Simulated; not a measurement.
A log of run times: single point runs on Neoverse N1 cores

All times were clocked for whole runs of the program, start-up included, one run at a time with no other job on the machine: an Arm Neoverse N1 node (56 of its 64 cores, memory capped at 64 GiB). Times and memory are rounded to two significant figures, and ratios are formed from the unrounded values. A row is a single run, so small differences between rows aren't established. Precision is the program's default, which can work at lower precision in parts of a run. The program fits or factors the two-electron integrals of a Gaussian basis by default. It has two schemes, and a run can build a set of factors by either or by both: the log gives each set's size, with a bound on the integrals' error for one scheme and none for the other.

```csv
system,level,atoms,basis functions,integral factors,basis,typed settings,flags,threads,SCF iterations,wall time,stage clocks,outside them,CPU time,host memory (GiB),remarks
"C12H8S, SMILES c1ccc2c(c1)sc1ccccc12",LDA with gradient,21,137,1920 (error up to 2.4e-4 eV),6-31g,forces,--threads 16 --backend cpu --max-ram 64GiB,16,18,1.6 s,1.6 s,0.060 s,21 s,0.31,workers unbound
"C2H6S, SMILES CSC",PBE,9,280,1115 (no error bound),aug-cc-pvtz,,--threads 8 --backend cpu --max-ram 64GiB,8,16,1.9 s,1.8 s,0.053 s,13 s,0.36,workers unbound
Ge3H8 (germane series),PBE,11,361,1817 (no error bound),aug-cc-pvtz,,--threads 56 --backend cpu --max-ram 64GiB,56,16,2.0 s,1.8 s,0.12 s,64 s,1.1,
C20H42 (alkane series),PBE0,62,490,5596 (no error bound),def2-svp,,--backend cpu --max-ram 64GiB,56,18,5.4 s,5.2 s,0.16 s,3.6 min,4.0,
"C3H2O3, SMILES O=C1OC=CO1",LDA with gradient,8,322,1376 (no error bound),aug-cc-pvtz,forces,--threads 2 --backend cpu --max-ram 64GiB,2,21,7.0 s,6.9 s,0.063 s,13 s,0.49,workers unbound
"C6H18O3Si3, SMILES C[Si]1(C)O[Si](C)(C)O[Si](C)(C)O1",wB97M-V,30,633,3366 (no error bound) and 1231 (error up to 3.4e-6 eV),def2-tzvpd,,--threads 32 --backend cpu --max-ram 64GiB,32,19,31 s,31 s,0.22 s,15 min,6.7,
```

The stage clocks are the program's own; these runs have one, the mean-field stage. The mean-field stage is one clock over all work up to the reference state: integrals, SCF. It also holds the gradient, which the log begins ahead of the stage's close and which has no clock of its own, so its share isn't known. Outside lie the rest of start-up and exit.

SCF iterations count the mean-field evaluations that the program logged over all starts and steps, those after a first convergence included. Functionals ending in -V hold the non-local VV10 term, a sum over pairs of grid points whose cost follows the grid and not the basis.

«workers unbound»: the program didn't bind its workers to cores in this run.

The rows are different systems and settings, so they are no series in one variable.

Problem. How long does this run take? system: B7H10N7 (borazene series); level: B3LYP with gradient; atoms: 24; basis functions: 360; integral factors: 2978 (no error bound); basis: def2-svpd; typed settings: forces; flags: --threads 16 --backend cpu --max-ram 64GiB; threads: 16.

Solution. 9.6 s, in 18 SCF iterations, with 2.2 min of CPU time and 1.6 GiB of host memory. The gradient lies inside the mean-field stage and has no clock of its own. Remarks: workers unbound.
